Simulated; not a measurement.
**CaPb: a line through a two-coordinate scan**

Computed with an electronic-structure code (DFT PBE, scalar-relativistic, plane waves, PAW, unless a step's input says otherwise).

**1. The structure to begin with**

The structure is tetragonal, space group P4/mmm (No. 123). The conventional cell has a = 3.601 Å, b = 3.601 Å, c = 4.660 Å, α = 90.00°, β = 90.00°, γ = 90.00°. Ca (site symmetry 4/mmm) is surrounded by 8 Pb at 3.45 Å and 4 Ca at 3.60 Å. Pb (site symmetry 4/mmm) has 8 Ca at 3.45 Å and 4 Pb at 3.60 Å as nearest neighbours.

As a file:

```
Ca Pb
1.0
     3.60076    0.00000    0.00000
     0.00000    3.60076    0.00000
     0.00000    0.00000    4.66015
Ca Pb
1 1
Direct
  0.00000 0.00000 0.00000
  0.50000 0.50000 0.50000
```

It goes back to a database entry, which need not be the stable form.

It is the result of an earlier relaxation at this level (volume 30.21 Å³/atom; gap on the mesh: none (metal)).

**2. What is varied**

The energy is mapped over two normal modes frozen in (zone-centre modes of the cell shown).

The axes are (1) amplitude of mode 4 (114 cm⁻¹), largest displacement: 11 values from −0.514 Å; (2) amplitude of mode 5 (114 cm⁻¹), largest displacement: 11 values from −0.514 Å.

Nothing else is relaxed (the cell and all other modes fixed). Energies count from the relaxed high-symmetry cell. Points are written as (first, second).

The modes come from a phonon run on the reference cell, made beforehand.

Displacement patterns for an amplitude of 1 (Å):

```csv
atom,x1,y1,z1,x2,y2,z2
Ca1,1.000,0.000,0.000,0.000,1.000,0.000
Pb2,-0.193,0.000,0.000,0.000,-0.193,0.000
```

**3. Point (−0.514 Å, −0.514 Å)**

Input file input.yaml:

```yaml
crystal:
  lattice:
    - [3.6007580224, 0.0, 0.0]
    - [0.0, 3.6007580224, 0.0]
    - [0.0, 0.0, 4.660152094]
  atoms:
    - { symbol: Ca, position: [-0.1427477206, -0.1427477206, 0.0] }
    - { symbol: Pb, position: [0.5276112121, 0.5276112121, 0.5] }
basis:
  ecutwfc: 420
kpoints:
  mp_grid: { grid: [12, 12, 10] }
hamiltonian:
  xc: pbe
scf:
  occupations: { method: gaussian, width: 0.15 }
output:
  forces: true
  stress: true
  eigenvalues: true
```

Command:

```bash
$ dft run input.yaml --threads 1 --pin off --max-ram 2048MiB --backend cpu --events-out ev --progress --plain --runs-dir out
```

What time and memory should one allow on 1 thread of Arm Neoverse V2, shared host?

About 18 s, with a peak of 0.52 GiB.
